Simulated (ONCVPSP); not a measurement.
# Potentials for Ag that differ in a few settings

Aim: generate and test one potential in full, then change a few of its settings and see what happens to hardness, ghosts and transferability.

Program: ONCVPSP 4.0.1. Reference atom: PBE, scalar-relativistic, spherical and spin-unpolarised. All values are calculated.

1 further run of the same task is left out (it didn't finish).

## Step 1: Settings

The settings as typed:

```
element                 : silver (Ag, Z = 47)
type                    : optimised norm-conserving Vanderbilt (ONCV)
frozen core             : [Ar] 3d10
valence charge          : 19
reference configuration : 4s2 4p6 4d10 5s1
partial waves           : 4s+5s: rc 1.25 bohr, ncon 3, nbas 6, qcut 8.8 1/bohr, 2 projectors; 4p: rc 1.40 bohr, ncon 4, nbas 8, qcut 9.4 1/bohr, 1 projector; 4d: rc 1.80 bohr, ncon 3, nbas 8, qcut 9.6 1/bohr, 3 projectors, debl 3.8 Ha
local potential         : polynomial inside 1.15 bohr (lpopt 4, dvloc0 0 Ha)
core correction         : Teter function, fcfact 3, rcfact 1.4
```

An earlier all-electron run gives the scale for the radii.

All-electron outer shells of the reference configuration (PBE, scalar-relativistic, ld1.x):

| shell | level (eV) | outermost node (bohr) | outermost maximum (bohr) |
| --- | --- | --- | --- |
| 3d | -358.48 | – | 0.27 |
| 4s | -95.05 | 0.44 | 0.82 |
| 4p | -58.57 | 0.44 | 0.87 |
| 4d | -7.44 | 0.43 | 1.04 |
| 5s | -4.40 | 1.11 | 2.49 |
| 5p | -0.74 | 1.25 | 3.86 |

## Step 2: The first potential

Contents of Ag.dat:

```
# ATOM AND REFERENCE CONFIGURATION
# atsym  z   nc   nv     iexc    psfile
  Ag 47.00    6    4        4      upf
#
#   n    l    f
    1    0    2.00
    2    0    2.00
    2    1    6.00
    3    0    2.00
    3    1    6.00
    3    2   10.00
    4    0    2.00
    4    1    6.00
    4    2   10.00
    5    0    1.00
#
# PSEUDOPOTENTIAL AND OPTIMIZATION
# lmax
    2
#
#   l,   rc,      ep,       ncon, nbas, qcut
    0    1.25    0.00    3    6    8.80
    1    1.40    0.00    4    8    9.40
    2    1.80    0.00    3    8    9.60
#
# LOCAL POTENTIAL
# lloc, lpopt,  rc(5),   dvloc0
    4    4    1.15    0.00
#
# VANDERBILT-KLEINMAN-BYLANDER PROJECTORs
# l, nproj, debl
    0    2    1.60
    1    1    2.50
    2    3    3.80
#
# MODEL CORE CHARGE
# icmod, fcfact, rcfact
    3    3.00    1.40
#
# LOG DERIVATIVE ANALYSIS
# epsh1, epsh2, depsh
   -5.00    5.00    0.04
#
# OUTPUT GRID
# rlmax, drl
    6.00    0.01
#
# TEST CONFIGURATIONS
# ncnf
    4
# nvcnf
#   n    l    f
    4
    4    0    2.00
    4    1    6.00
    4    2   10.00
    5    0    0.00
#
    4
    4    0    2.00
    4    1    6.00
    4    2    9.00
    5    0    0.00
#
    4
    4    0    2.00
    4    1    6.00
    4    2    8.00
    5    0    0.00
#
    4
    4    0    2.00
    4    1    5.00
    4    2   10.00
    5    0    1.00
#
```

Launch:

```console
$ oncvpsp.x < Ag.dat > Ag.out
```

Output in Ag.out (without the consistency checks and plot data):

```text
ONCVPSP  (Optimized Norm-Conservinng Vanderbilt PSeudopotential)
scalar-relativistic version 4.0.1

#   n    l    f        energy (Ha)
    1    0    2.00    -9.3087679E+02
    2    0    2.00    -1.3705765E+02
    2    1    6.00    -1.2293436E+02
    3    0    2.00    -2.5126150E+01
    3    1    6.00    -2.0487494E+01
    3    2   10.00    -1.3173800E+01
    4    0    2.00    -3.4930888E+00
    4    1    6.00    -2.1523078E+00
    4    2   10.00    -2.7354493E-01
    5    0    1.00    -1.6188004E-01

Reference configufation results
  iterations    31
  all-electron total energy (Ha)   -5.31603482D+03

Begin loop to  construct optimized pseudo wave functions
and semi-local pseudopoentials for all angular momenta

Calculating optimized projector #   1

 for l=   0

    Fraction of norm inside rc  0.864782
    Optimizing pswf for qcut=   8.79 a_B^-1,  ecut=  38.62 Ha
    Residual kinetic energy error=  3.42D-05 Ha

    Energy error per electron        Cutoff
         Ha          eV             Ha
         0.01000     0.27211       25.03
         0.00100     0.02721       31.03
         0.00010     0.00272       35.80
         0.00001     0.00027       70.40

Calculating optimized projector #   2

 for l=   0

    Fraction of norm inside rc  0.030064
    Optimizing pswf for qcut=   8.79 a_B^-1,  ecut=  38.62 Ha
    Residual kinetic energy error=  8.84D-06 Ha

    Energy error per electron        Cutoff
         Ha          eV             Ha
         0.01000     0.27211       18.48
         0.00100     0.02721       27.14
         0.00010     0.00272       33.22
         0.00001     0.00027       38.79

Calculating optimized projector #   1

 for l=   1

    Fraction of norm inside rc  0.868592
    Optimizing pswf for qcut=   9.40 a_B^-1,  ecut=  44.14 Ha
    Residual kinetic energy error=  3.09D-06 Ha

    Energy error per electron        Cutoff
         Ha          eV             Ha
         0.01000     0.27211       14.08
         0.00100     0.02721       27.51
         0.00010     0.00272       35.74
         0.00001     0.00027       41.32

   Wellstate for l =  2  n =  7
     eigenvalue =   3.5265
     asymptotic potential =   4.0265
     half-point radius =  3.9026

   Wellstate for l =  2  n =  8
     eigenvalue =   7.3265
     asymptotic potential =   7.8265
     half-point radius =  3.3775

Calculating optimized projector #   1

 for l=   2

    Fraction of norm inside rc  0.775604
    Optimizing pswf for qcut=   9.60 a_B^-1,  ecut=  46.12 Ha
    Residual kinetic energy error=  1.07D-08 Ha

    Energy error per electron        Cutoff
         Ha          eV             Ha
         0.01000     0.27211       22.59
         0.00100     0.02721       28.56
         0.00010     0.00272       33.30
         0.00001     0.00027       37.46

Calculating optimized projector #   2

 for l=   2

    Fraction of norm inside rc  0.113965
    Optimizing pswf for qcut=   9.60 a_B^-1,  ecut=  46.12 Ha
    Residual kinetic energy error=  8.78D-08 Ha

    Energy error per electron        Cutoff
         Ha          eV             Ha
         0.01000     0.27211       23.13
         0.00100     0.02721       29.76
         0.00010     0.00272       35.12
         0.00001     0.00027       39.40

Calculating optimized projector #   3

 for l=   2

    Fraction of norm inside rc  0.097063
    Optimizing pswf for qcut=   9.60 a_B^-1,  ecut=  46.12 Ha
    Residual kinetic energy error=  1.72D-06 Ha

    Energy error per electron        Cutoff
         Ha          eV             Ha
         0.01000     0.27211       27.93
         0.00100     0.02721       33.93
         0.00010     0.00272       39.06
         0.00001     0.00027       43.06

Construct Vanderbilt / Kleinmman-Bylander projectors

B matrix Hermiticity error, ll=   0
   1   2    4.0024E-04

  Orthonormal projector coefficients  1.2469E+01  1.2854E+00

B matrix Hermiticity error, ll=   2
   1   2    3.1751E-04
   1   3   -4.5976E-04
   2   3    2.6142E-04

  Orthonormal projector coefficients -8.1309E-01 -5.1415E-01 -1.1815E-01

Model core correction analysis
  based on d2Exc/dn_idn_j

d2excae - all-electron derivatives

   -3.423459D-02   -3.054100D-02   -1.870821D-02   -1.538303D-03
   -3.054116D-02   -2.848360D-02   -1.930481D-02   -1.888321D-03
   -1.870844D-02   -1.930493D-02   -1.841674D-02   -7.484028D-03
   -1.538220D-03   -1.888033D-03   -7.482780D-03   -2.889582D-02

d2excps - pseudofunction derivatives with no core correction

   -3.899698D-02   -3.430402D-02   -1.991847D-02   -1.924229D-03
   -3.430436D-02   -3.126831D-02   -2.036114D-02   -2.209813D-03
   -1.991880D-02   -2.036128D-02   -1.923855D-02   -7.552008D-03
   -1.924172D-03   -2.209547D-03   -7.550761D-03   -2.892067D-02

rms 2nd derivative error    2.017242E-03

rmatch, rhocmatch    0.6078   26.5258

Teter function model core charge with specified parameters

d2excps - pseudofunction derivatives with core correction

   -3.239803D-02   -2.936762D-02   -1.840929D-02   -1.487557D-03
   -2.936774D-02   -2.758252D-02   -1.920280D-02   -1.883075D-03
   -1.840946D-02   -1.920288D-02   -1.885199D-02   -7.450658D-03
   -1.487469D-03   -1.882786D-03   -7.449410D-03   -2.889213D-02

rms 2nd derivative error    6.770849E-04

Pseudoatom total energy -146.949485

Diagnostic tests using Vanderbilt-Kleinman-Bylander pseudopotentials
  1 or more projectors used as specified by nproj input data

   l    rcore       rmatch      e in        delta e   norm test  slope test

   0   1.2535178   1.2915773  -3.4930888   0.0000340   1.0002169   1.0002346
   0   1.2535178   1.2915773  -0.1618800   0.0000080   1.0000899   1.0000755

   1   1.4044043   1.4470450  -2.1523078  -0.0000086   0.9999930   1.0000046

   2   1.8055409   1.8603611  -0.2735449  -0.0000075   1.0000919   1.0000916
   2   1.8055409   1.8603611   3.5264551   0.0000377   1.0002558   1.0002558
   2   1.8055409   1.8603611   7.3264551  -0.0000769   1.0005008   1.0005008

 Testing for bound ghosts
   n   l    E NL Schr. Eq   E Basis Diag.   E Cutoff

   1   0       -3.493055       -3.493071     81.28
   2   0       -0.161872        0.057681     81.28

   2   1       -2.152316       -2.152299    113.33

   3   2       -0.273552       -0.272566    136.08

 Testing for highly-localized positive-energy ghosts
       l    <radius>/rc     E Basis Diag.   E Cutoff

       0        0.962437       16.193818     81.28  WARNING - GHOST(+)

Test configuration 0

   n   l     f        eae           eps        diff
   1   0  2.0000 -930.87678786
   2   0  2.0000 -137.05765162
   2   1  6.0000 -122.93436299
   3   0  2.0000  -25.12614981
   3   1  6.0000  -20.48749408
   3   2 10.0000  -13.17380009
   4   0  2.0000   -3.49308877   -3.49305477    3.40D-05
   4   1  6.0000   -2.15230783   -2.15231643   -8.60D-06
   4   2 10.0000   -0.27354493   -0.27355238   -7.46D-06
   5   0  1.0000   -0.16188004   -0.16187205    7.99D-06

    Total energies and differences
      AE_ref= -5.31603482D+03  AE_tst= -5.31603482D+03  dif=  0.00D+00
      PS_ref= -1.46949485D+02  PS_tst= -1.46949485D+02  dif=  5.12D-13
      PSP excitation error= -5.12D-13

Test configuration 1

   n   l     f        eae           eps        diff
   1   0  2.0000 -931.17794105
   2   0  2.0000 -137.35471882
   2   1  6.0000 -123.23165041
   3   0  2.0000  -25.42459222
   3   1  6.0000  -20.78592568
   3   2 10.0000  -13.47187614
   4   0  2.0000   -3.79534359   -3.79575392   -4.10D-04
   4   1  6.0000   -2.45573665   -2.45596115   -2.25D-04
   4   2 10.0000   -0.57471253   -0.57476199   -4.95D-05

    Total energies and differences
      AE_ref= -5.31603482D+03  AE_tst= -5.31574974D+03  dif=  2.85D-01
      PS_ref= -1.46949485D+02  PS_tst= -1.46664367D+02  dif=  2.85D-01
      PSP excitation error= -3.92D-05

Test configuration 2

   n   l     f        eae           eps        diff
   1   0  2.0000 -931.71426486
   2   0  2.0000 -137.89520165
   2   1  6.0000 -123.77184656
   3   0  2.0000  -25.96282433
   3   1  6.0000  -21.32416253
   3   2 10.0000  -14.01061277
   4   0  2.0000   -4.32171691   -4.32157127    1.46D-04
   4   1  6.0000   -2.97584812   -2.97579770    5.04D-05
   4   2  9.0000   -1.06173819   -1.06162431    1.14D-04

    Total energies and differences
      AE_ref= -5.31603482D+03  AE_tst= -5.31493707D+03  dif=  1.10D+00
      PS_ref= -1.46949485D+02  PS_tst= -1.45851628D+02  dif=  1.10D+00
      PSP excitation error= -1.05D-04

Test configuration 3

   n   l     f        eae           eps        diff
   1   0  2.0000 -932.32996728
   2   0  2.0000 -138.51675968
   2   1  6.0000 -124.39310896
   3   0  2.0000  -26.57836582
   3   1  6.0000  -21.93971211
   3   2 10.0000  -14.62717815
   4   0  2.0000   -4.91358089   -4.91232963    1.25D-03
   4   1  6.0000   -3.55868593   -3.55794956    7.36D-04
   4   2  8.0000   -1.60745893   -1.60657567    8.83D-04

    Total energies and differences
      AE_ref= -5.31603482D+03  AE_tst= -5.31360700D+03  dif=  2.43D+00
      PS_ref= -1.46949485D+02  PS_tst= -1.44521840D+02  dif=  2.43D+00
      PSP excitation error=  1.74D-04

Test configuration 4

   n   l     f        eae           eps        diff
   1   0  2.0000 -931.49514988
   2   0  2.0000 -137.63329834
   2   1  6.0000 -123.51407825
   3   0  2.0000  -25.69451340
   3   1  6.0000  -21.05601272
   3   2 10.0000  -13.74073361
   4   0  2.0000   -4.01371106   -4.01881677   -5.11D-03
   4   1  5.0000   -2.66217701   -2.66594948   -3.77D-03
   4   2 10.0000   -0.73896550   -0.73869504    2.70D-04
   5   0  1.0000   -0.47329232   -0.47352869   -2.36D-04

    Total energies and differences
      AE_ref= -5.31603482D+03  AE_tst= -5.31363710D+03  dif=  2.40D+00
      PS_ref= -1.46949485D+02  PS_tst= -1.44548492D+02  dif=  2.40D+00
      PSP excitation error= -3.27D-03
```

Run time: 3.6 s. Hardware: 1 thread, shared host.

All-electron and pseudo partial waves u(r) = r·R(r), from the program's wave files:

| r (bohr) | 4p AE | 4p PS | 4d AE | 4d PS |
| --- | --- | --- | --- | --- |
| 0.090 | 0.3495 | 0.0283 | -0.1801 | 0.0033 |
| 0.180 | -0.3132 | 0.1104 | -0.4216 | 0.0251 |
| 0.270 | -0.6185 | 0.2381 | -0.4111 | 0.0789 |
| 0.360 | -0.4043 | 0.3986 | -0.2109 | 0.1694 |
| 0.450 | 0.0341 | 0.5751 | 0.0588 | 0.2919 |
| 0.540 | 0.4716 | 0.7485 | 0.3195 | 0.4335 |
| 0.630 | 0.8083 | 0.9001 | 0.5355 | 0.5772 |
| 0.720 | 1.0215 | 1.0146 | 0.6962 | 0.7063 |
| 0.810 | 1.1236 | 1.0823 | 0.8034 | 0.8079 |
| 0.900 | 1.1413 | 1.1009 | 0.8654 | 0.8754 |
| 0.990 | 1.1009 | 1.0747 | 0.8921 | 0.9084 |
| 1.080 | 1.0253 | 1.0129 | 0.8928 | 0.9117 |
| 1.170 | 0.9314 | 0.9274 | 0.8754 | 0.8925 |
| 1.260 | 0.8308 | 0.8302 | 0.8459 | 0.8587 |
| 1.350 | 0.7311 | 0.7311 | 0.8090 | 0.8169 |
| 1.440 | 0.6367 | 0.6367 | 0.7679 | 0.7719 |
| 1.530 | 0.5500 | 0.5500 | 0.7249 | 0.7264 |
| 1.620 | 0.4722 | 0.4722 | 0.6815 | 0.6818 |
| 1.710 | 0.4033 | 0.4033 | 0.6387 | 0.6387 |
| 1.800 | 0.3431 | 0.3431 | 0.5974 | 0.5973 |
| 1.890 | 0.2910 | 0.2910 | 0.5578 | 0.5577 |
| 1.980 | 0.2461 | 0.2461 | 0.5202 | 0.5201 |
| 2.070 | 0.2077 | 0.2077 | 0.4847 | 0.4846 |
| 2.160 | 0.1749 | 0.1749 | 0.4514 | 0.4513 |
| 2.250 | 0.1471 | 0.1471 | 0.4202 | 0.4201 |
| 2.340 | 0.1235 | 0.1235 | 0.3910 | 0.3910 |

Densities times 4π (e/bohr³); a dash where the program caps the true core:

| r (bohr) | pseudo valence | true core | model core |
| --- | --- | --- | --- |
| 0.090 | 2.209 | – | 76.81 |
| 0.270 | 8.275 | – | 57.7 |
| 0.450 | 18.51 | – | 32.03 |
| 0.630 | 25.89 | 20.35 | 12.62 |
| 0.810 | 24.87 | 2.237 | 3.251 |
| 0.990 | 17.92 | 0.2407 | 0.4486 |
| 1.170 | 10.68 | 0.02654 | 0.01578 |
| 1.350 | 5.875 | 0.003036 | 0.001127 |
| 1.530 | 3.242 | 0.0003612 | 0.0008023 |
| 1.710 | 1.857 | 4.418e-05 | 9.115e-07 |
| 1.890 | 1.111 | 5.587e-06 | 7.27e-05 |
| 2.070 | 0.693 | 7.151e-07 | 4.662e-06 |
| 2.250 | 0.4486 | 1e-07 | 6.851e-06 |

## Step 3: Transferability, from the output's test configurations

The tests as a table, with energies relative to 4s2 4p6 4d10 5s1.

```csv
valence configuration,charge,ΔE all-electron (eV),error AE − PS (meV)
4s2 4p6 4d10 5s0,+1,7.757,-1.1
4s2 4p6 4d9 5s0,+2,29.871,-2.9
4s2 4p6 4d8 5s0,+3,66.064,+4.7
4s2 4p5 4d10 5s1,+1,65.245,-89
```

## Step 4: Does it scatter like the atom?

Taken from the files of the generation run. The phase is arctan(r·R′/R) of the radial function R, unwrapped, with energies in Ha. A pole is an energy at which the radial function vanishes at the test radius. The pseudo phase is shifted by a multiple of π to meet the all-electron one at the reference energy. Levels narrower than the energy grid can be missing from the poles. The last column is the largest difference on the grid between −0.5 and +0.5 Ha.

| channel | radius (bohr) | reference (Ha) | poles AE | poles PS | window around the reference with phases within 0.05 rad (Ha) | largest difference near zero (rad) |
| --- | --- | --- | --- | --- | --- | --- |
| s | 1.27 | -0.16 | -1.94 | -1.94 | the whole range | 0.000 |
| p | 1.42 | -2.15 | -1.08 | -1.09 | below 1.7 | 0.010 |
| d | 1.83 | -0.27 | 0.33 | 0.33 | the whole range | 0.000 |

Phases (rad) along the scan:

| E (Ha) | p AE | p PS | s AE | s PS |
| --- | --- | --- | --- | --- |
| -4.96 | 1.124 | 1.122 | 0.056 | 0.056 |
| -4.48 | 1.034 | 1.031 | -0.599 | -0.599 |
| -4.00 | 0.873 | 0.868 | -1.038 | -1.038 |
| -3.52 | 0.527 | 0.519 | -1.270 | -1.270 |
| -3.04 | -0.234 | -0.241 | -1.404 | -1.404 |
| -2.56 | -0.972 | -0.973 | -1.492 | -1.492 |
| -2.08 | -1.305 | -1.305 | -1.555 | -1.555 |
| -1.60 | -1.466 | -1.467 | -1.605 | -1.605 |
| -1.12 | -1.564 | -1.566 | -1.647 | -1.647 |
| -0.64 | -1.634 | -1.637 | -1.685 | -1.685 |
| -0.16 | -1.692 | -1.698 | -1.722 | -1.722 |
| 0.32 | -1.746 | -1.756 | -1.760 | -1.760 |
| 0.80 | -1.803 | -1.820 | -1.800 | -1.800 |
| 1.28 | -1.868 | -1.897 | -1.846 | -1.846 |
| 1.76 | -1.950 | -2.002 | -1.900 | -1.900 |
| 2.24 | -2.065 | -2.164 | -1.968 | -1.969 |
| 2.72 | -2.241 | -2.450 | -2.059 | -2.060 |
| 3.20 | -2.537 | -2.965 | -2.186 | -2.188 |
| 3.68 | -3.017 | -3.601 | -2.375 | -2.379 |
| 4.16 | -3.565 | -4.024 | -2.664 | -2.674 |
| 4.64 | -3.953 | -4.252 | -3.071 | -3.088 |

## Step 5: Convergence and ghost test

Read off the output, the cutoffs (Ha) at which the residual kinetic energy of the hardest occupied pseudo-wave falls to 1 and 0.1 mHa per electron: 31 Ha and 36 Ha.

The program's own ghost test: no bound ghost flagged; GHOST(+) flagged for s at 440.7 eV.

Cutoff (Ha) at which the first wave of each channel reaches a given error (Ha per electron):

| error | s | p | d |
| --- | --- | --- | --- |
| 1.0e-02 | 25.0 | 14.1 | 22.6 |
| 3.2e-03 | 28.3 | 16.9 | 25.6 |
| 1.0e-03 | 31.0 | 27.5 | 28.6 |
| 3.2e-04 | 33.5 | 32.3 | 31.1 |
| 1.0e-04 | 35.8 | 35.7 | 33.3 |
| 3.2e-05 | 40.0 | 38.5 | 35.6 |
| 1.0e-05 | 70.4 | 41.3 | 37.5 |

(Continued in part 2 of 2.)
